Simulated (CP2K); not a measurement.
**C4H7NSi (SMILES CC#C/C=N\[SiH3]) at AM1**

Aim: the energy difference between two shapes of C4H7NSi at AM1, from 2 runs. 

The results are computed with CP2K 2026.2.

2 further runs of the same task are left out: 2 set aside as unsound or not needed.

## Step 1: Starting point

C4H7NSi has 13 atoms, charge 0, and is taken as a singlet. As SMILES, `CC#C/C=N\[SiH3]`. Geometry: relaxed at GFN2-xTB.

Bond lengths: C1–C2 1.442 Å, C2–C3 1.206 Å, C3–C4 1.414 Å, C4–N5 1.260 Å, N5–Si6 1.725 Å, C1–H7 1.090 Å, C1–H8 1.090 Å, C1–H9 1.090 Å, C4–H10 1.094 Å, Si6–H11 1.460 Å, Si6–H12 1.465 Å, Si6–H13 1.465 Å. Some angles: C1–C2–C3 178.2°, C2–C3–C4 176.4°, C3–C4–N5 126.8°, C4–N5–Si6 132.0°, C2–C1–H7 109.8°, C2–C1–H8 110.2°, C2–C1–H9 109.8°, C3–C4–H10 115.0°, N5–C4–H10 118.1°, N5–Si6–H11 102.4°.

## Step 2: Energy and forces at AM1

The input, gas.inp:

```
&GLOBAL
   PROJECT_NAME gas
   RUN_TYPE ENERGY_FORCE
   PRINT_LEVEL MEDIUM
&END
&FORCE_EVAL
   METHOD QS
   &DFT
      CHARGE 0
      MULTIPLICITY 1
      &QS
         METHOD AM1
         EPS_DEFAULT 1.0E-10
         &SE
            &COULOMB
               CUTOFF [angstrom] 50
               RC_RANGE [angstrom] 0
            &END
            &EXCHANGE
               CUTOFF [angstrom] 50
               RC_RANGE [angstrom] 0
            &END
         &END
      &END
      ! isolated system
      &POISSON
         PERIODIC NONE
         POISSON_SOLVER ANALYTIC
      &END
      &SCF
         SCF_GUESS ATOMIC
         EPS_SCF 1.0E-07
         MAX_SCF 150
         ADDED_MOS 4
         &DIAGONALIZATION
            ALGORITHM STANDARD
         &END
         &MIXING
            METHOD DIRECT_P_MIXING
            ALPHA 0.4
         &END
      &END
      ! extra output
      &PRINT
         &MOMENTS
            PERIODIC F
            REFERENCE COM
            MAX_MOMENT 1
         &END
         &MO ON
            ENERGIES T
            OCCUPATION_NUMBERS T
            NDIGITS 6
            &EACH
               QS_SCF 0
            &END
            ADD_LAST NUMERIC
         &END
         &HIRSHFELD OFF
         &END
      &END
   &END
   &SUBSYS
      &CELL
         ABC [angstrom] 12 11.8 14.9
         PERIODIC NONE
      &END
      &COORD
         C     -0.365990    -1.433390     2.331520
         C      0.229670    -0.537720     1.371460
         C      0.752640     0.221670     0.594640
         C      1.303340     1.089330    -0.376170
         N      0.832150     1.341980    -1.517420
         Si    -0.580280     0.782320    -2.333650
         H      0.316990    -2.256580     2.541640
         H     -1.300650    -1.835680     1.942030
         H     -0.565760    -0.899530     3.260670
         H      2.235490     1.581020    -0.082180
         H     -0.506910     1.490450    -3.608380
         H     -0.549500    -0.670390    -2.524260
         H     -1.801190     1.126530    -1.599890
      &END
      &TOPOLOGY
         &CENTER_COORDINATES
         &END
      &END
   &END
   ! extra output
   &PRINT
      &FORCES ON
      &END
   &END
&END
```

On the command line:

```bash
$ OMP_NUM_THREADS=1 cp2k.psmp -i gas.inp -o gas.out
```

Log:

```text
CP2K| version string:                                       CP2K version 2026.2
[...]
 GLOBAL| Method name                                                        CP2K
[...]
 GLOBAL| Run type                                                   ENERGY_FORCE
[...]
                             - Atoms:                                         13
[...]
                             - Spherical basis functions:                     31
[...]
 Number of electrons:                                                         32
[...]
     1 P_Mix/Diag. 0.40E+00    0.0     0.82454636       -23.8160583264 -2.38E+01
[...]
    22 DIIS/Diag.  0.55E-07    0.0     0.00000010       -32.9678114857  3.55E-14
  *** SCF run converged in    22 steps ***
  Core-core repulsion energy [eV]:                           2329.74163601943110
  Core Hamiltonian energy [eV]:                             -1373.72679268726301
  Two-electron integral energy [eV]:                        -3706.22923316158585
  Electronic energy [eV]:                                   -3226.84140926805594
  Total energy [eV]:                                         -897.09977324862496
  Atomic reference energy [eV]:                               899.50548768278350
  Heat of formation [kcal/mol]:                                55.47709717424271
[...]
 SE_DIPOLE| Moment [Debye]          0.85124624       1.55504236      -1.90278198
 SE_DIPOLE| Derivative [a.u.]       0.00000000       0.00000000       0.00000000
 ENERGY| Total FORCE_EVAL ( QS ) energy [hartree]            -32.967811485724170
 FORCES| Atomic forces [hartree/bohr]
 FORCES|   Atom     x               y               z               |f|
 FORCES|      1  1.46816406E-02  2.11245649E-02 -2.22009339E-02   3.39805721E-02
 FORCES|      2  3.64902595E-03  3.18659377E-03 -1.64920255E-04   4.84736721E-03
 FORCES|      3 -1.41164235E-02 -1.94637769E-02  1.80872171E-02   3.00875298E-02
 FORCES|      4 -2.52578532E-03  1.27974064E-03 -5.45342852E-03   6.14468960E-03
 FORCES|      5 -3.76523486E-03 -3.78251076E-04 -4.46737466E-03   5.85469929E-03
 FORCES|      6  8.52551567E-03  4.10289106E-03  3.47697979E-03   1.00800556E-02
 FORCES|      7  1.39595092E-02 -1.72637900E-02  4.06111990E-03   2.25698701E-02
 FORCES|      8 -1.91402415E-02 -8.08142621E-03 -8.17313809E-03   2.23261838E-02
 FORCES|      9 -4.53535992E-03  1.11399613E-02  1.90571033E-02   2.25353370E-02
 FORCES|     10  1.33627453E-02  6.34704463E-03  5.58061562E-03   1.58111103E-02
 FORCES|     11 -6.24739267E-03 -1.72623946E-03 -5.11710005E-03   8.25799799E-03
 FORCES|     12 -2.04258123E-03 -8.27912336E-06 -2.30469957E-03   3.07958548E-03
 FORCES|     13 -1.80541768E-03 -2.59033460E-04 -2.38144063E-03   2.99964845E-03
[...]
```

Run time: 1.1 s. Hardware: 1 thread of Intel Xeon Platinum 8259CL at 2.50GHz (Skylake/Cascade Lake), shared host; peak memory 0.19 GiB.

## Step 3: The distorted shape at the same level

The input, molecule.inp:

```
&global
  project_name molecule
  run_type ENERGY_FORCE
  print_level MEDIUM
&end global

&force_eval
  method QS
  &dft
    charge 0
    multiplicity 1
    ! Quickstep
    &qs
      method AM1
      eps_default 1.0E-10
      &se
        &coulomb
          cutoff [angstrom] 50
          rc_range [angstrom] 0
        &end coulomb
        &exchange
          cutoff [angstrom] 50
          rc_range [angstrom] 0
        &end exchange
      &end se
    &end qs
    ! isolated system
    &poisson
      periodic NONE
      poisson_solver ANALYTIC
    &end poisson
    &scf
      scf_guess ATOMIC
      eps_scf 1.0E-07
      max_scf 150
      added_mos 4
      &diagonalization
        algorithm STANDARD
      &end diagonalization
      &mixing
        method DIRECT_P_MIXING
        alpha 0.4
      &end mixing
    &end scf
    &print
      &moments
        periodic F
        reference COM
        max_moment 1
      &end moments
      &mo ON
        energies T
        occupation_numbers T
        ndigits 6
        &each
          qs_scf 0
        &end each
        add_last NUMERIC
      &end mo
      &hirshfeld OFF
      &end hirshfeld
    &end print
  &end dft
  &subsys
    &cell
      abc [angstrom] 12 11.9 14.9
      periodic NONE
    &end cell
    &coord
      C     -0.366354    -1.398088     2.334193
      C      0.215691    -0.509585     1.356090
      C      0.742996     0.248282     0.574592
      C      1.318918     1.081131    -0.389174
      N      0.827154     1.348729    -1.516252
      Si    -0.550771     0.779226    -2.322265
      H      0.349889    -2.288067     2.532389
      H     -1.307487    -1.863937     1.940160
      H     -0.598099    -0.881287     3.244604
      H      2.222371     1.582267    -0.068577
      H     -0.492550     1.469946    -3.631384
      H     -0.580043    -0.665070    -2.524988
      H     -1.773348     1.132191    -1.544742
    &end coord
    &topology
      &center_coordinates
      &end center_coordinates
    &end topology
  &end subsys
  &print
    &forces ON
    &end forces
  &end print
&end force_eval
```

On the command line:

```bash
$ OMP_NUM_THREADS=1 cp2k.psmp molecule.inp > molecule.out
```

Log:

```text
CP2K| version string:                                       CP2K version 2026.2
[...]
 GLOBAL| Method name                                                        CP2K
[...]
 GLOBAL| Run type                                                   ENERGY_FORCE
[...]
                             - Atoms:                                         13
[...]
                             - Spherical basis functions:                     31
[...]
 Number of electrons:                                                         32
[...]
     1 P_Mix/Diag. 0.40E+00    0.0     0.82283122       -23.8350576185 -2.38E+01
[...]
    23 DIIS/Diag.  0.51E-07    0.0     0.00000008       -32.9647205352 -4.97E-14
  *** SCF run converged in    23 steps ***
  Core-core repulsion energy [eV]:                           2333.88441135292851
  Core Hamiltonian energy [eV]:                             -1373.69445785819812
  Two-electron integral energy [eV]:                        -3714.41123540664648
  Electronic energy [eV]:                                   -3230.90007556152113
  Total energy [eV]:                                         -897.01566420859297
  Atomic reference energy [eV]:                               899.50548768278350
  Heat of formation [kcal/mol]:                                57.41669786866911
[...]
 SE_DIPOLE| Moment [Debye]          0.69826173       1.66513684      -2.01031511
 SE_DIPOLE| Derivative [a.u.]       0.00000000       0.00000000       0.00000000
 ENERGY| Total FORCE_EVAL ( QS ) energy [hartree]            -32.964720535242741
 FORCES| Atomic forces [hartree/bohr]
 FORCES|   Atom     x               y               z               |f|
 FORCES|      1  2.16984155E-02 -2.30771471E-02 -3.70685054E-02   4.87591022E-02
 FORCES|      2  4.82707202E-03  2.86283521E-03  1.79593429E-03   5.89252321E-03
 FORCES|      3 -2.16253184E-02 -3.90336719E-02  3.60311202E-02   5.73543683E-02
 FORCES|      4 -6.74505367E-03  1.18862215E-02 -9.00798076E-03   1.63683148E-02
 FORCES|      5  1.04541721E-02  2.92195899E-03 -7.48558548E-03   1.31856570E-02
 FORCES|      6 -1.21311714E-02  7.34878777E-03 -5.89961510E-03   1.53614928E-02
 FORCES|      7 -1.01828070E-02  1.86301262E-02 -1.48969081E-03   2.12835697E-02
 FORCES|      8 -1.22247336E-03  1.88855932E-03 -2.10677762E-03   3.08214363E-03
 FORCES|      9 -3.73919537E-03  1.46316133E-02  2.72699092E-02   3.11723217E-02
 FORCES|     10  2.22673478E-02  9.96295126E-03  5.48881851E-03   2.50044457E-02
 FORCES|     11 -6.69013601E-03 -4.15248357E-03  1.85101520E-03   8.08871417E-03
 FORCES|     12 -4.01005059E-04 -2.33336010E-03 -1.62975835E-03   2.87428020E-03
 FORCES|     13  3.49015280E-03 -1.53639098E-03 -7.74888392E-03   8.63636878E-03
[...]
```

It took 1.5 s on 1 thread of Intel Xeon Platinum 8259CL at 2.50GHz (Skylake/Cascade Lake), shared host; peak memory 0.18 GiB.

## Step 4: Results

At AM1:

| quantity | value |
| --- | --- |
| first shape: total energy | -32.96781 Eh |
| first shape: dipole moment | 2.60 D |
| first shape: HOMO energy | -9.86 eV |
| first shape: LUMO energy | 0.14 eV |
| first shape: HOMO–LUMO gap | 10.00 eV |
| first shape: heat of formation at this unrelaxed shape | 55.5 kcal/mol |
| first shape: largest force on an atom | 1.747 eV/Å |
| distorted shape: total energy | -32.96472 Eh |
| distorted shape: dipole moment | 2.70 D |
| distorted shape: HOMO energy | -9.85 eV |
| distorted shape: LUMO energy | 0.06 eV |
| distorted shape: HOMO–LUMO gap | 9.91 eV |
| distorted shape: heat of formation at this unrelaxed shape | 57.4 kcal/mol |
| distorted shape: largest force on an atom | 2.949 eV/Å |
| energy change with the atoms displaced | 0.084 eV |

In words: With the atoms displaced the energy rises by 0.08 eV (1.9 kcal/mol). The first shape isn't relaxed at this level, so the change isn't measured from a minimum. The largest force (first shape) is 1.75 eV/Å: the shape isn't a stationary point for this species at this level.
